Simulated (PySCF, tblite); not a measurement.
# C₅H₈FSe radical: geometry, infrared bands and EPR parameters

Wanted: the infrared bands and EPR parameters of C₅H₈FSe radical (`[CH2][C@@H]1C[Se][C@@]1(C)F`), by calculation.

The runs use tblite 0.8.0 and PySCF 2.14.0, with density-fitted response routines of our own; the level of theory stands in each step. All values are computed, except where a source is named. Atoms are numbered from 0 throughout.

## (1) Starting geometry

15 atoms, charge 0, multiplicity 2; geometry from: force field or distance geometry start.

Bonds of the start (Å): C0–C1 1.50, C1–C2 1.49, C2–Se3 1.95, Se3–C4 1.93, C4–C5 1.49, C4–F6 1.39, C4–C1 1.51, C0–H7 1.10, C0–H8 1.12, C1–H9 1.11, C2–H10 1.10, C2–H11 1.11, C5–H12 1.13, C5–H13 1.13, C5–H14 1.09.

## (2) Geometry optimisation with GFN2-xTB

Job settings and geometry (Å):

```
{"job": {"kind": "relax", "xc": "GFN2-xTB", "basis": "xTB"}, "charge": 0, "multiplicity": 2}
C     -1.053300    -0.369200     1.337500
C     -0.188800     0.607900     0.588000
C     -1.005500     1.436100    -0.339800
Se    -1.251500    -0.157900    -1.441000
C      0.486200     0.027300    -0.633500
C      1.287700    -1.212600    -0.423000
F      1.218800     0.984900    -1.318100
H     -0.485100    -0.979800     2.054500
H     -1.658200    -1.004300     0.645000
H      0.560800     1.148000     1.198200
H     -0.447800     2.247400    -0.823100
H     -1.999900     1.750100     0.039100
H      1.081600    -1.546500     0.637200
H      2.370100    -0.898400    -0.424900
H      1.080500    -2.025000    -1.118000
```

Launch:

```console
> OMP_NUM_THREADS=1 python probes_run.py task.json out
```

One launch serves the whole session: the jobs run in the order shown.

The program printed:

```text
step      E/eV     max force
  0    -613.40595    3.114
  1    -613.78035    2.074
  2    -614.02596    1.329
  3    -614.21230    0.865
  4    -614.31300    0.735
  5    -614.36939    0.584
  6    -614.41118    0.454
  7    -614.44498    0.460
  8    -614.46910    0.398
  9    -614.48862    0.327
 10    -614.50685    0.322
 11    -614.52931    0.429
 12    -614.55301    0.444
 13    -614.57070    0.310
 14    -614.58337    0.284
 15    -614.59479    0.266
 16    -614.60813    0.401
 17    -614.62584    0.478
 18    -614.64499    0.383
 19    -614.65707    0.231
 20    -614.66365    0.212
 21    -614.66997    0.191
 22    -614.67552    0.213
 23    -614.67967    0.177
 24    -614.68238    0.130
 25    -614.68440    0.126
 26    -614.68662    0.187
 27    -614.68934    0.204
 28    -614.69225    0.149
 29    -614.69470    0.153
 30    -614.69693    0.147
 31    -614.69952    0.184
 32    -614.70265    0.189
 33    -614.70566    0.143
 34    -614.70853    0.156
 35    -614.71126    0.150
 36    -614.71405    0.147
 37    -614.71659    0.120
 38    -614.71870    0.142
 39    -614.72082    0.166
 40    -614.72387    0.193
 41    -614.72805    0.248
 42    -614.73234    0.219
 43    -614.73523    0.177
 44    -614.73772    0.097
 45    -614.73939    0.109
 46    -614.74246    0.143
 47    -614.74605    0.172
 48    -614.74963    0.136
 49    -614.75285    0.164
 50    -614.75634    0.163
 51    -614.75995    0.165
 52    -614.76437    0.177
 53    -614.75302    0.710
 54    -614.77063    0.125
 55    -614.77350    0.120
 56    -614.77436    0.544
 57    -614.78062    0.109
 58    -614.78305    0.131
 59    -614.77717    0.686
 60    -614.79026    0.139
 61    -614.79366    0.134
 62    -614.79613    0.538
 63    -614.80257    0.097
 64    -614.80474    0.109
 65    -614.80864    0.275
 66    -614.81206    0.165
 67    -614.81571    0.097
 68    -614.82117    0.128
 69    -614.82349    0.152
 70    -614.82621    0.161
 71    -614.83045    0.136
 72    -614.83312    0.114
 73    -614.83479    0.086
 74    -614.83591    0.129
 75    -614.83630    0.118
 76    -614.83742    0.138
 77    -614.83819    0.097
 78    -614.83910    0.085
 79    -614.84055    0.092
 80    -614.84144    0.078
 81    -614.84238    0.067
 82    -614.84329    0.071
 83    -614.84424    0.109
 84    -614.84558    0.132
 85    -614.84741    0.105
 86    -614.84996    0.092
 87    -614.85149    0.088
 88    -614.85319    0.106
 89    -614.85461    0.109
 90    -614.85648    0.121
 91    -614.85913    0.114
 92    -614.86176    0.143
 93    -614.86467    0.119
 94    -614.86627    0.094
 95    -614.86759    0.076
 96    -614.86846    0.062
 97    -614.86931    0.064
 98    -614.86985    0.055
 99    -614.87028    0.050
100    -614.87056    0.032
101    -614.87073    0.031
102    -614.87083    0.029
103    -614.87093    0.025
104    -614.87103    0.022
105    -614.87111    0.023
106    -614.87118    0.018
107    -614.87123    0.015
108    -614.87127    0.014
109    -614.87131    0.014
110    -614.87137    0.015
111    -614.87143    0.017
112    -614.87149    0.013
113    -614.87154    0.014
114    -614.87158    0.013
115    -614.87162    0.014
116    -614.87167    0.013
117    -614.87171    0.012
118    -614.87174    0.012
119    -614.87177    0.012
120    -614.87179    0.012
121    -614.87181    0.011
122    -614.87183    0.018
123    -614.87187    0.026
124    -614.87194    0.030
125    -614.87203    0.027
126    -614.87212    0.024
127    -614.87220    0.018
128    -614.87225    0.013
129    -614.87227    0.010
```

Along the way: (not every step is listed)

```csv
step,energy from step 0 (eV),largest force (eV/Å)
0,0.0000,3.1136
1,-0.3744,2.0735
2,-0.6200,1.3289
3,-0.8064,0.8652
4,-0.9071,0.7350
5,-0.9634,0.5841
6,-1.0052,0.4543
7,-1.0390,0.4597
8,-1.0632,0.3978
19,-1.2511,0.2309
30,-1.2910,0.1473
41,-1.3221,0.2481
52,-1.3584,0.1767
63,-1.3966,0.0972
74,-1.4300,0.1290
85,-1.4415,0.1053
96,-1.4625,0.0625
107,-1.4653,0.0153
118,-1.4658,0.0124
124,-1.4660,0.0304
125,-1.4661,0.0267
126,-1.4662,0.0239
127,-1.4663,0.0184
128,-1.4663,0.0129
129,-1.4663,0.0099
```

Distances of close pairs at the start and the end, largest changes first:

```csv
bond,before (Å),after (Å),change (Å)
Se3–C4,1.925,2.015,+0.089
C1–C4,1.512,1.573,+0.061
C0–C1,1.505,1.452,-0.052
C1–C2,1.488,1.535,+0.047
C0–H8,1.118,1.073,-0.044
C5–H12,1.130,1.086,-0.044
C5–H13,1.127,1.089,-0.038
C2–Se3,1.953,1.984,+0.031
```

The final coordinates are the input of the step that follows.

## (3) Vibrational analysis with GFN2-xTB

Job settings and geometry (Å):

```
{"job": {"kind": "ir", "xc": "GFN2-xTB", "basis": "xTB"}, "charge": 0, "multiplicity": 2}
C     -0.356712    -0.004356     1.665144
C     -0.110042     0.777949     0.466560
C     -1.319500     1.041372    -0.441385
Se    -0.276399     0.891217    -2.122007
C      0.808237     0.103863    -0.618060
C      0.857168    -1.403608    -0.643056
F      2.076904     0.601746    -0.580587
H      0.256406     0.115213     2.537068
H     -1.090753    -0.787614     1.661000
H      0.390245     1.720097     0.712521
H     -1.793203     2.011039    -0.306171
H     -2.067849     0.250664    -0.395050
H     -0.150362    -1.806813    -0.695589
H      1.352182    -1.772673     0.254209
H      1.419264    -1.730106    -1.516509
```

The program printed:

```text
mode    cm-1     km/mol
  1      86.5      1.11
  2     180.7      3.85
  3     209.1      2.89
  4     219.2      0.14
  5     231.9      0.36
  6     262.1      0.60
  7     291.8      4.31
  8     338.1      0.63
  9     422.7      2.74
 10     481.0     14.19
 11     535.4     26.62
 12     599.4     40.49
 13     625.2      0.98
 14     765.0     14.94
 15     820.7      7.84
 16     906.7      6.77
 17     929.6     58.19
 18     977.2      0.42
 19    1057.4     56.19
 20    1078.7     42.15
 21    1117.7     15.94
 22    1129.9     36.89
 23    1141.6     92.55
 24    1172.8     14.51
 25    1246.8     18.74
 26    1306.3      0.62
 27    1385.5     17.86
 28    1404.4      0.64
 29    1429.4      1.92
 30    1457.3      1.44
 31    1464.9      5.83
 32    2941.4     10.59
 33    2977.8     17.36
 34    3000.7     14.40
 35    3017.1     15.85
 36    3028.5      5.45
 37    3049.0     12.74
 38    3129.7      7.33
 39    3173.6     21.14
```

Hardware: 1 thread of Arm Neoverse V2, shared host.

The strongest bands and the atoms that carry them (share of the mass-weighted mode):

```csv
cm⁻¹,km/mol,atoms
535,26.6,"H8 23 %, C4 18 %, H7 15 %, C0 13 %"
599,40.5,"C4 28 %, C0 17 %, H8 13 %"
930,58.2,"H12 28 %, F6 23 %, C4 20 %, C5 13 %"
1057,56.2,"H13 36 %, C4 22 %, C5 18 %, H14 16 %"
1079,42.1,"C4 26 %, C1 21 %, H9 12 %"
1130,36.9,"C4 18 %, H10 16 %, C1 14 %, C2 13 %"
1142,92.5,"C4 28 %, H10 18 %, H11 15 %, C2 10 %"
3174,21.1,"H7 54 %, H8 35 %, C0 10 %"
```

## (4) g tensor and hyperfine couplings: B3LYP/def2-TZVP-core+pcH-1

Same as in step 3 but for these lines:

```diff
@@ -1,2 +1,2 @@
-{"job": {"kind": "ir", "xc": "GFN2-xTB", "basis": "xTB"}, "charge": 0, "multiplicity": 2}
+{"job": {"kind": "epr", "basis": "pcH-1"}, "charge": 0, "multiplicity": 2}
 C     -0.356712    -0.004356     1.665144
```

Level: UKS B3LYP, def2-TZVP-core on Se, pcH-1 on C F H, non-relativistic, mean-field spin-orbit, GIAO.

The program printed:

```text
UKS, coarse grid
  cycle   1  E = -2696.64035456  |g| = 1.49e+00
  cycle   2  E = -2696.58850016  |g| = 7.98e-01
  cycle   3  E = -2696.65814295  |g| = 5.06e-01
  cycle   4  E = -2696.73491204  |g| = 9.75e-02
  cycle   5  E = -2696.73771635  |g| = 2.28e-02
  cycle   6  E = -2696.73792583  |g| = 9.44e-03
  cycle   7  E = -2696.73797759  |g| = 2.90e-03
  cycle   8  E = -2696.73798163  |g| = 8.11e-04
UKS, final grid
  cycle   1  E = -2696.73793625  |g| = 9.52e-04
  cycle   2  E = -2696.73793584  |g| = 1.38e-03
  cycle   3  E = -2696.73793670  |g| = 1.37e-04
  cycle   4  E = -2696.73793671  |g| = 7.18e-05
  cycle   5  E = -2696.73793671  |g| = 3.52e-05
  cycle   6  E = -2696.73793671  |g| = 1.05e-05
E = -2696.73793671 Eh   <S^2> = 0.7541 (exact 0.7500)
g shifts (ppm)      1          2          3
  rmc          -148       -148       -148
  gc             20         15         42
  oz_so        -189       4356       8081
  total        -316       4225       7976
hyperfine (MHz)  atom isotope    a_iso     a_fc   dipolar eigenvalues
    0   13C      87.22      87.44    -78.55    -77.76    156.31
    1   13C     -35.66     -35.68     -2.23     -1.23      3.46
    2   13C      41.41      41.57     -2.55     -1.95      4.50
    3  77Se      -1.83      -3.36    -14.42     -9.38     23.80
    4   13C     117.13     117.25     -8.94     -7.51     16.46
    5   13C       1.89       1.89     -1.37      0.35      1.02
    6   19F       3.39       3.86    -18.78    -12.58     31.36
    7    1H     -61.96     -61.96    -37.91     -0.29     38.20
    8    1H     -60.51     -60.49    -37.74     -0.37     38.11
    9    1H      30.31      30.30     -4.90     -4.06      8.96
   10    1H      -1.42      -1.41     -2.69     -1.92      4.61
   11    1H      -2.53      -2.53     -3.62     -2.37      5.99
   12    1H       0.01       0.00     -2.71     -2.44      5.15
   13    1H       0.89       0.88     -4.42     -2.57      6.99
   14    1H      -0.87      -0.87     -1.85     -0.86      2.71
```

It took 2.9 min on 1 thread of Arm Neoverse V2, shared host; peak memory 1.3 GiB.

Principal g values 2.00200, 2.00654, 2.01030; g(iso) = 2.00628, against 2.00232 for a free electron.

Mean a(iso) over the nuclei that a row names, and the largest dipolar term of the row (other rows stand at the frozen geometry):

```csv
nuclei,isotope,a(iso) (MHz),"a(iso) (G, at g = 2.0023)",largest dipolar term (MHz)
C4,13C,117.1,41.8,16.5
C0,13C,87.2,31.1,156.3
"H7, H8",1H,-61.2,-21.9,38.2
C2,13C,41.4,14.8,4.5
C1,13C,-35.7,-12.7,3.5
H9,1H,30.3,10.8,9.0
F6,19F,3.4,1.2,31.4
H11,1H,-2.5,-0.9,6.0
C5,13C,1.9,0.7,-1.4
Se3,77Se,-1.8,-0.7,23.8
H10,1H,-1.4,-0.5,4.6
"H12, H13, H14",1H,0.0,0.0,7.0
```

Mulliken spin populations:

C0 1.05; C1 -0.09; C2 0.03; Se3 0.02; C4 0.07; C5 0.00; F6 0.00; H7 -0.05; H8 -0.04; H9 0.01; H10 0.00; H11 0.00; H12 0.00; H13 0.00; H14 0.00

In first order the couplings over 0.8 MHz of 1H, 19F give 48 distinct lines over 57.1 G, if the averaged nuclei exchange fast.

Orbitals, density, ELF and potential are computed afterwards from the orbital file.

ELF in a plane through or near 7 of the atoms.

Values, 10 rows by 14 columns:
```
0.00 0.00 0.00 0.00 0.00 0.01 0.01 0.01 0.00 0.00 0.00 0.00 0.00 0.00
0.00 0.00 0.00 0.00 0.00 0.12 0.50 0.57 0.34 0.05 0.00 0.00 0.00 0.00
0.00 0.00 0.00 0.00 0.03 0.51 0.69 0.25 0.62 0.21 0.01 0.00 0.00 0.00
0.00 0.00 0.07 0.33 0.03 0.21 0.38 0.46 0.68 0.44 0.86 0.80 0.02 0.00
0.00 0.01 0.92 1.00 0.92 0.72 0.48 0.15 0.69 0.38 0.99 0.95 0.08 0.00
0.00 0.00 0.08 0.40 0.77 0.58 0.27 0.53 0.60 0.34 0.04 0.02 0.00 0.00
0.00 0.00 0.06 0.94 1.00 0.78 0.25 0.63 0.18 0.75 0.33 0.01 0.00 0.00
0.00 0.00 0.00 0.07 0.20 0.01 0.34 0.70 0.77 0.58 0.36 0.01 0.00 0.00
0.00 0.00 0.00 0.00 0.00 0.00 0.04 0.20 0.29 0.08 0.01 0.00 0.00 0.00
0.00 0.00 0.00 0.00 0.00 0.00 0.00 0.00 0.00 0.00 0.00 0.00 0.00 0.00
```
The map spans 10.4 Å across and 10.0 Å up, centred on the molecule. Atoms in the plane (x, y in Å): C0 (0.8, -1.5), C2 (1.4, 0.9), Se3 (0.1, 2.3), C5 (-1.7, 0.1), H10 (2.5, 1.1), H13 (-2.0, -1.0), H14 (-2.6, 0.7).

On the surface of density 0.002 e/bohr³ the electrostatic potential runs from -1.02 V near Se3 to 1.02 V near H8.

The spin density lies nearest to C0 62 %; H7, H8 about 9 % each; C4 6 %.

## (5) What came out

| quantity | value |
| --- | --- |
| strongest single infrared mode (GFN2-xTB) | 1142 cm⁻¹, 93 km/mol |
| zero-point energy (GFN2-xTB) | 70.9 kcal/mol |
| g(iso) (B3LYP) | 2.00628 |
| ⟨S²⟩ | 0.754 (exact 0.75) |
| largest a(iso) (averaged by class) | 13C on C4, 117.1 MHz |
| surface potential, least and greatest | -1.02 V and 1.02 V |

In words: Relaxing lowered the energy by 1.466 eV in 129 steps; the close pair that moved most is Se3–C4, from 1.925 to 2.015 Å. No mode is imaginary among the 39: a minimum at this level. The strongest single mode, at 1142 cm⁻¹, is carried by C4, H10, H11, C2. Unscaled tight-binding wavenumbers are off by several per cent, some by more. Its intensities can rank the bands wrongly. Most of the unpaired spin sits on C0 (1.05 e). The isotropic g lies 4.0 ppt above the free-electron value. The hyperfine terms hold no scalar relativity, which the heavier nuclei need.
